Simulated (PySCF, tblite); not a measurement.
# C₇H₁₀: diradical character, part 4 of 4

tblite 0.8.0 and PySCF 2.14.0. Atoms count from 0. The steps go on from the part before.

## Step 17: Diradical character: BHandHLYP/def2-SVP, geometry of multiplicity 1

Job settings and geometry (Å):

```
{"job": {"kind": "bs", "xc": "BHandHLYP", "basis": "def2-SVP", "rks": true, "grid": 1}, "charge": 0, "high_spin_multiplicity": 3}
C     -1.863476     0.405128    -1.377453
C     -0.999149    -0.412223    -0.654207
C     -0.941692    -1.785663    -0.875108
C     -0.112235     0.199513     0.383861
C      1.240895    -0.165327     0.402698
C      2.236230     0.339893     1.388452
C     -0.654890     1.105096     1.284023
H     -2.538224    -0.017946    -2.125767
H     -1.875912     1.486420    -1.229047
H     -0.295433    -2.429624    -0.275852
H     -1.563273    -2.252645    -1.643156
H      1.592132    -0.836764    -0.386175
H      1.870354     0.252937     2.425386
H      3.185375    -0.209021     1.318398
H      2.465305     1.409448     1.225886
H     -1.720146     1.342693     1.268399
H     -0.039957     1.592142     2.043242
```

Method: BHandHLYP/def2-SVP high-spin, broken-symmetry and restricted single points, gas phase.

The log of the run:

```text
high-spin state, multiplicity 3
final grid: 60984 points
cycle   1  E = -272.2655713962  dE = -1.679e-02  |g| = 5.127e-02  |ddm| = 4.798e-01
cycle   2  E = -272.2681864965  dE = -2.615e-03  |g| = 3.449e-02  |ddm| = 1.296e-01
cycle   3  E = -272.2691582983  dE = -9.718e-04  |g| = 1.315e-02  |ddm| = 4.942e-02
cycle   4  E = -272.2696421724  dE = -4.839e-04  |g| = 7.566e-03  |ddm| = 4.904e-02
cycle   5  E = -272.2697070511  dE = -6.488e-05  |g| = 1.745e-03  |ddm| = 1.688e-02
cycle   6  E = -272.2697115314  dE = -4.480e-06  |g| = 6.312e-04  |ddm| = 5.017e-03
cycle   7  E = -272.2697118629  dE = -3.314e-07  |g| = 1.958e-04  |ddm| = 1.091e-03
cycle   8  E = -272.2697119635  dE = -1.007e-07  |g| = 1.169e-04  |ddm| = 5.378e-04
cycle   9  E = -272.2697120155  dE = -5.196e-08  |g| = 6.972e-05  |ddm| = 5.215e-04
cycle  10  E = -272.2697120291  dE = -1.364e-08  |g| = 3.197e-05  |ddm| = 2.596e-04
cycle  11  E = -272.2697120325  dE = -3.353e-09  |g| = 9.911e-06  |ddm| = 1.707e-04
converged SCF energy = -272.2697120325

broken-symmetry state, M_S = 0, start: spins of the second site flipped
final grid: 60984 points
cycle   1  E = -272.2665036464  dE = -1.270e-02  |g| = 3.841e-02  |ddm| = 1.847e-01
cycle   2  E = -272.2702742953  dE = -3.771e-03  |g| = 2.329e-02  |ddm| = 9.024e-02
cycle   3  E = -272.2723054929  dE = -2.031e-03  |g| = 8.801e-03  |ddm| = 1.079e-01
cycle   4  E = -272.2724294632  dE = -1.240e-04  |g| = 3.298e-03  |ddm| = 2.636e-02
cycle   5  E = -272.2724409506  dE = -1.149e-05  |g| = 1.573e-03  |ddm| = 8.559e-03
cycle   6  E = -272.2724428891  dE = -1.939e-06  |g| = 4.295e-04  |ddm| = 2.185e-03
cycle   7  E = -272.2724433403  dE = -4.512e-07  |g| = 1.619e-04  |ddm| = 1.665e-03
cycle   8  E = -272.2724433918  dE = -5.147e-08  |g| = 9.133e-05  |ddm| = 4.126e-04
cycle   9  E = -272.2724434162  dE = -2.437e-08  |g| = 3.736e-05  |ddm| = 3.531e-04
cycle  10  E = -272.2724434208  dE = -4.636e-09  |g| = 1.679e-05  |ddm| = 1.701e-04
converged SCF energy = -272.2724434208

<S^2> high spin = 2.1235, broken symmetry = 1.1616
E(HS) - E(BS) = 599.47 cm-1
J_noodleman = -599.47 cm-1
J_unprojected = -299.74 cm-1
J_yamaguchi = -623.27 cm-1

restricted closed-shell singlet
final grid: 60984 points
cycle   1  E = -271.6604173914  dE =  4.383e-01  |g| = 1.247e+00  |ddm| = 2.198e+00
cycle   2  E = -270.1582377938  dE =  1.502e+00  |g| = 2.551e+00  |ddm| = 4.170e+00
cycle   3  E = -272.0371806625  dE = -1.879e+00  |g| = 6.369e-01  |ddm| = 2.742e+00
cycle   4  E = -272.1866312441  dE = -1.495e-01  |g| = 2.142e-01  |ddm| = 1.256e+00
cycle   5  E = -272.1984731731  dE = -1.184e-02  |g| = 8.503e-02  |ddm| = 2.017e-01
cycle   6  E = -272.1999303996  dE = -1.457e-03  |g| = 5.009e-02  |ddm| = 6.887e-02
cycle   7  E = -272.2005035799  dE = -5.732e-04  |g| = 2.507e-02  |ddm| = 4.963e-02
cycle   8  E = -272.2006923959  dE = -1.888e-04  |g| = 4.261e-03  |ddm| = 3.156e-02
cycle   9  E = -272.2006979444  dE = -5.548e-06  |g| = 9.396e-04  |ddm| = 5.507e-03
cycle  10  E = -272.2006982219  dE = -2.775e-07  |g| = 1.838e-04  |ddm| = 1.743e-03
cycle  11  E = -272.2006982306  dE = -8.747e-09  |g| = 1.158e-04  |ddm| = 3.910e-04
cycle  12  E = -272.2006982351  dE = -4.483e-09  |g| = 3.511e-05  |ddm| = 2.208e-04
converged SCF energy = -272.2006982351
```

Run time: 38 s. Hardware: 1 thread of Arm Neoverse N1, shared host; peak memory 0.63 GiB.

Key values:

```tsv
quantity	value
J (Yamaguchi)	-623 cm⁻¹
low less high spin, projected	-3.8 kcal/mol
closed shell less high spin (no spin gap: the broken-symmetry state lies far lower)	43.3 kcal/mol
```

## Step 18: Diradical character: BHandHLYP/def2-SVP, grid 0, geometry of multiplicity 1

The job, as its differences from that of step 17:

```diff
@@ -1,2 +1,2 @@
-{"job": {"kind": "bs", "xc": "BHandHLYP", "basis": "def2-SVP", "rks": true, "grid": 1}, "charge": 0, "high_spin_multiplicity": 3}
+{"job": {"kind": "bs", "xc": "BHandHLYP", "basis": "def2-SVP", "rks": true, "grid": 0}, "charge": 0, "high_spin_multiplicity": 3}
 C     -1.863476     0.405128    -1.377453
```

With the program's defaults for keys left out, this is: BHandHLYP/def2-SVP high-spin, broken-symmetry and restricted single points, gas phase.

The log of the run:

```text
high-spin state, multiplicity 3
final grid: 13808 points
cycle   1  E = -272.1878303808  dE =  7.802e-01  |g| = 2.093e-01  |ddm| = 2.995e+00
cycle   2  E = -272.2215599029  dE = -3.373e-02  |g| = 9.794e-02  |ddm| = 3.992e-01
cycle   3  E = -272.2281380083  dE = -6.578e-03  |g| = 4.673e-02  |ddm| = 1.704e-01
cycle   4  E = -272.2304332402  dE = -2.295e-03  |g| = 2.086e-02  |ddm| = 8.143e-02
cycle   5  E = -272.2309808924  dE = -5.477e-04  |g| = 1.129e-02  |ddm| = 3.756e-02
cycle   6  E = -272.2313063322  dE = -3.254e-04  |g| = 2.827e-03  |ddm| = 4.479e-02
cycle   7  E = -272.2313143782  dE = -8.046e-06  |g| = 1.007e-03  |ddm| = 6.223e-03
cycle   8  E = -272.2313153720  dE = -9.938e-07  |g| = 3.489e-04  |ddm| = 1.893e-03
cycle   9  E = -272.2313155780  dE = -2.061e-07  |g| = 1.964e-04  |ddm| = 8.109e-04
cycle  10  E = -272.2313156889  dE = -1.108e-07  |g| = 9.587e-05  |ddm| = 6.512e-04
cycle  11  E = -272.2313157328  dE = -4.396e-08  |g| = 4.021e-05  |ddm| = 5.196e-04
cycle  12  E = -272.2313157401  dE = -7.249e-09  |g| = 2.013e-05  |ddm| = 2.412e-04
converged SCF energy = -272.2313157401

broken-symmetry state, M_S = 0, start: spins of the second site flipped
final grid: 13808 points
cycle   1  E = -272.2280411468  dE = -1.278e-02  |g| = 3.867e-02  |ddm| = 1.845e-01
cycle   2  E = -272.2318572531  dE = -3.816e-03  |g| = 2.352e-02  |ddm| = 9.044e-02
cycle   3  E = -272.2339343633  dE = -2.077e-03  |g| = 8.798e-03  |ddm| = 1.092e-01
cycle   4  E = -272.2340585201  dE = -1.242e-04  |g| = 3.388e-03  |ddm| = 2.638e-02
cycle   5  E = -272.2340704508  dE = -1.193e-05  |g| = 1.589e-03  |ddm| = 8.651e-03
cycle   6  E = -272.2340724350  dE = -1.984e-06  |g| = 4.367e-04  |ddm| = 2.201e-03
cycle   7  E = -272.2340729031  dE = -4.681e-07  |g| = 1.621e-04  |ddm| = 1.692e-03
cycle   8  E = -272.2340729549  dE = -5.176e-08  |g| = 9.263e-05  |ddm| = 4.136e-04
cycle   9  E = -272.2340729795  dE = -2.464e-08  |g| = 3.759e-05  |ddm| = 3.539e-04
cycle  10  E = -272.2340729843  dE = -4.746e-09  |g| = 1.596e-05  |ddm| = 1.724e-04
converged SCF energy = -272.2340729843

<S^2> high spin = 2.1252, broken symmetry = 1.1639
E(HS) - E(BS) = 605.15 cm-1
J_noodleman = -605.15 cm-1
J_unprojected = -302.57 cm-1
J_yamaguchi = -629.54 cm-1

restricted closed-shell singlet
final grid: 13808 points
cycle   1  E = -271.6231867831  dE =  4.369e-01  |g| = 1.245e+00  |ddm| = 2.194e+00
cycle   2  E = -270.1306270579  dE =  1.493e+00  |g| = 2.544e+00  |ddm| = 4.158e+00
cycle   3  E = -271.9990897670  dE = -1.868e+00  |g| = 6.352e-01  |ddm| = 2.730e+00
cycle   4  E = -272.1477108715  dE = -1.486e-01  |g| = 2.147e-01  |ddm| = 1.253e+00
cycle   5  E = -272.1596491336  dE = -1.194e-02  |g| = 8.498e-02  |ddm| = 2.020e-01
cycle   6  E = -272.1611043823  dE = -1.455e-03  |g| = 5.008e-02  |ddm| = 6.837e-02
cycle   7  E = -272.1616786937  dE = -5.743e-04  |g| = 2.498e-02  |ddm| = 4.955e-02
cycle   8  E = -272.1618660094  dE = -1.873e-04  |g| = 4.352e-03  |ddm| = 3.120e-02
cycle   9  E = -272.1618717993  dE = -5.790e-06  |g| = 9.562e-04  |ddm| = 5.601e-03
cycle  10  E = -272.1618720867  dE = -2.875e-07  |g| = 1.837e-04  |ddm| = 1.767e-03
cycle  11  E = -272.1618720952  dE = -8.516e-09  |g| = 1.186e-04  |ddm| = 3.915e-04
cycle  12  E = -272.1618720999  dE = -4.690e-09  |g| = 3.471e-05  |ddm| = 2.238e-04
converged SCF energy = -272.1618720999
```

It took 22 s on 1 thread of Arm Neoverse N1, shared host; peak memory 0.59 GiB.

Key values:

```tsv
quantity	value
J (Yamaguchi)	-630 cm⁻¹
low less high spin, projected	-3.8 kcal/mol
closed shell less high spin (no spin gap: the broken-symmetry state lies far lower)	43.6 kcal/mol
```

## Step 19: Diradical character: CASSCF and SC-NEVPT2/def2-SVP (6,6), geometry of multiplicity 1

The job, as its differences from that of step 18:

```diff
@@ -1,2 +1,2 @@
-{"job": {"kind": "bs", "xc": "BHandHLYP", "basis": "def2-SVP", "rks": true, "grid": 0}, "charge": 0, "high_spin_multiplicity": 3}
+{"job": {"kind": "cas", "basis": "def2-SVP", "active": "natural", "max": 8, "thr": 0.006, "orbitals": "high"}, "charge": 0, "high_spin_multiplicity": 3}
 C     -1.863476     0.405128    -1.377453
```

Method: CASSCF and SC-NEVPT2/def2-SVP spin states, gas phase.

The log of the run:

```text
start orbitals: natural orbitals of the high-spin HF determinant (converged)
active space: 6 electrons in 6 orbitals, 23 closed; orbitals optimised for multiplicities 3
macro   0  E = -270.6516436176  dE =  0.000e+00  |g| = 4.024e-02
macro   1  E = -270.6522465216  dE = -6.029e-04  |g| = 1.419e-02
macro   2  E = -270.6523190904  dE = -7.257e-05  |g| = 3.495e-03
macro   3  E = -270.6523231789  dE = -4.088e-06  |g| = 1.347e-03
macro   4  E = -270.6523245233  dE = -1.344e-06  |g| = 7.485e-04
macro   5  E = -270.6523248064  dE = -2.831e-07  |g| = 4.892e-04
macro   6  E = -270.6523248931  dE = -8.674e-08  |g| = 1.285e-04
CASSCF converged, mean energy = -270.6523248931
2S+1 = 3  root 0  E(CAS) = -270.65232489  E(NEVPT2) = -271.52080754  occupations 1.914 1.890 1.002 0.998 0.115 0.080
2S+1 = 3  root 1  E(CAS) = -270.53106122  E(NEVPT2) = -271.40339483  occupations 1.829 1.376 1.289 0.944 0.425 0.138
2S+1 = 1  root 0  E(CAS) = -270.65436694  E(NEVPT2) = -271.52249353  occupations 1.925 1.876 1.041 0.959 0.125 0.074
2S+1 = 1  root 1  E(CAS) = -270.51854424  E(NEVPT2) = -271.38870834  occupations 1.711 1.478 1.218 1.053 0.343 0.198
2S+1 = 1  root 2  E(CAS) = -270.51664916  E(NEVPT2) = -271.38683979  occupations 1.713 1.495 1.180 1.050 0.358 0.204
D(spin-spin) = -0.0388 cm-1, E/D = 0.030
D(spin-orbit) = 0.0000 cm-1, D(total) = -0.0388 cm-1, E/D = 0.030
```

Run time: 20 s. Hardware: 1 thread of Arm Neoverse N1, shared host; peak memory 0.59 GiB.

J and the spin gap of this run are not to be taken as properties: the orbitals were optimised for multiplicity 3 alone, so the other state lies too high.

## Step 20: Diradical character: HF/6-31G-x, geometry of multiplicity 1

The job, as its differences from that of step 19:

```diff
@@ -1,2 +1,2 @@
-{"job": {"kind": "cas", "basis": "def2-SVP", "active": "natural", "max": 8, "thr": 0.006, "orbitals": "high"}, "charge": 0, "high_spin_multiplicity": 3}
+{"job": {"kind": "bs", "xc": "HF", "basis": "6-31G-x", "rks": true, "grid": 1}, "charge": 0, "high_spin_multiplicity": 3}
 C     -1.863476     0.405128    -1.377453
```

Method: HF/6-31G-x high-spin, broken-symmetry and restricted single points, gas phase.

The log of the run:

```text
KeyError: 'Basis set 6-31G-x does not exist'
```

Hardware: 1 thread of Arm Neoverse N1, shared host.

Why it failed: The input was refused with the message shown. Cure: check the setting that the message names.

## Step 21: The levels compared

J for H = −2J S1·S2; the gap is low spin less high spin (projected; unprojected where the broken-symmetry state collapsed; or NEVPT2):

```tsv
step	level	geometry	J (cm⁻¹)	gap (kcal/mol)	time
5	CASSCF and SC-NEVPT2/def2-SVP (2,2)	geometry of multiplicity 3	-216	-1.2	23 s
6	CASSCF and SC-NEVPT2/def2-SVP (6,6)	geometry of multiplicity 3	-184	-1.1	14 s
7	HF/def2-SVP	geometry of multiplicity 3	-1605	-11.0	12 s
8	r2SCAN/def2-SVP	geometry of multiplicity 3	-425	-2.5	3.2 min
9	BHandHLYP/def2-SVP	geometry of multiplicity 3	-576	-3.5	38 s
10	BHandHLYP/def2-SVP, grid 0	geometry of multiplicity 3	-581	-3.5	22 s
13	CASSCF and SC-NEVPT2/def2-SVP (2,2)	geometry of multiplicity 1	-214	-1.2	22 s
14	CASSCF and SC-NEVPT2/def2-SVP (6,6)	geometry of multiplicity 1	-186	-1.1	13 s
15	HF/def2-SVP	geometry of multiplicity 1	-1759	-12.0	11 s
16	r2SCAN/def2-SVP	geometry of multiplicity 1	-452	-2.7	2.7 min
17	BHandHLYP/def2-SVP	geometry of multiplicity 1	-623	-3.8	38 s
18	BHandHLYP/def2-SVP, grid 0	geometry of multiplicity 1	-630	-3.8	22 s
```

CASSCF times leave out a start SCF that an earlier step had already made.

## Step 22: Outcome

This closing draws on all 4 parts.

| quantity | value |
| --- | --- |
| J (CASSCF) (step 5, CASSCF and SC-NEVPT2/def2-SVP (2,2), geometry of multiplicity 3) | -32 cm⁻¹ |
| J (NEVPT2) (step 5, CASSCF and SC-NEVPT2/def2-SVP (2,2), geometry of multiplicity 3) | -216 cm⁻¹ |
| low less high spin (NEVPT2) (step 5, CASSCF and SC-NEVPT2/def2-SVP (2,2), geometry of multiplicity 3) | -1.2 kcal/mol |
| diradical index y0 (step 5, CASSCF and SC-NEVPT2/def2-SVP (2,2), geometry of multiplicity 3) | 0.90 |
| J (geometry of multiplicity 3) | -1605 (HF/def2-SVP) to -184 cm⁻¹ (CASSCF and SC-NEVPT2/def2-SVP (6,6)) |
| J (geometry of multiplicity 1) | -1759 (HF/def2-SVP) to -186 cm⁻¹ (CASSCF and SC-NEVPT2/def2-SVP (6,6)) |
| relaxed multiplicity 1 less 3 (PBE0-D3(BJ)/def2-SVP, unprojected, ⟨S²⟩ 1.10 and 2.07) | -1.1 kcal/mol |
| runs | 2 failed, 0 ended on unsound input |

In words: In steps 7, 15 the high-spin state is spin-contaminated, so J is rough. Step 11 is set aside for J and the spin gap: the orbitals were optimised for multiplicity 3 alone, so the other state lies too high. The levels (geometry of multiplicity 3) with a meaningful J put the low-spin state lower (antiferromagnetic coupling), from -1605 to -184 cm⁻¹. The levels (geometry of multiplicity 1) with a meaningful J put the low-spin state lower (antiferromagnetic coupling), from -1759 to -186 cm⁻¹.
